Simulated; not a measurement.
**CH₃BO₂: two torsions**

Computed with an electronic-structure code. Level: RHF/def2-SVP.

### Step 1. Where the work starts

SMILES `O=CBO`, 7 atoms, charge 0, spin multiplicity 1.

Atoms are counted from 1 here; the program's logs count them from 0.

Bond lengths: O1–C2 1.224 Å, C2–B3 1.607 Å, C2–H5 1.141 Å, B3–O4 1.355 Å, B3–H6 1.219 Å, O4–H7 0.975 Å. Angles: O1–C2–B3 122.4°, O1–C2–H5 119.9°, B3–C2–H5 117.7°, C2–B3–O4 116.1°, C2–B3–H6 121.6°, O4–B3–H6 122.3°, B3–O4–H7 113.2°.

Geometry (Å):

```xyz
7
CH3BO2
O     0.0025   -2.0604    0.7341
C    -0.0415   -1.1695   -0.1043
B     0.0793    0.3855    0.2829
O    -0.0861    1.2679   -0.7322
H    -0.1811   -1.4325   -1.2058
H     0.3011    0.7433    1.4274
H    -0.0129    2.1978   -0.4478
```

This geometry comes from a loose relaxation at PBE in a small basis, which is not shown.

### Step 3. Setting up the map

The axes are (1) dihedral C2–B3–O4–H7: 15 values from −180 to 156 °, periodic; (2) dihedral O1–C2–B3–O4: 15 values from −180 to 156 °, periodic.

Energies count from the relaxed molecule at the same level.

(The set-up runs are not shown.)

### Step 4. The run at dihedral C2–B3–O4–H7 = 84°, dihedral O1–C2–B3–O4 = 84°

input.yaml reads:

```yaml
crystal:
  periodic: [false, false, false]
  atoms:
    - { symbol: O, position_ang: [0.38977, -1.947388, 0.364413] }
    - { symbol: C, position_ang: [-0.518571, -1.189307, 0.231521] }
    - { symbol: B, position_ang: [-0.073681, 0.358415, 0.298561] }
    - { symbol: O, position_ang: [0.409274, 1.448395, -0.305451] }
    - { symbol: H, position_ang: [-1.560332, -1.535708, 0.087715] }
    - { symbol: H, position_ang: [-0.484144, 0.674482, 1.408538] }
    - { symbol: H, position_ang: [-0.157517, 2.025811, -0.793] }
basis:
  gaussian: { orbitals: def2-SVP }
hamiltonian:
  xc: hf
output:
  forces: true
relax:
  f_tol: 0.02
  max_steps: 50
  escape_saddle: false
  constraints: [{ sites: [1, 2, 3, 6] }, { sites: [0, 1, 2, 3] }]
scf:
  lower_state_search: "off"
```

Launch:

```bash
$ dft run input.yaml --threads 1 --pin off --max-ram 2560MiB --backend cpu --events-out ev --progress --plain --runs-dir out
```

**Question.** How long does this run take on 1 thread of Arm Neoverse V1, shared host, and how much memory does it need?

About 7 s, with a peak of 0.12 GiB.
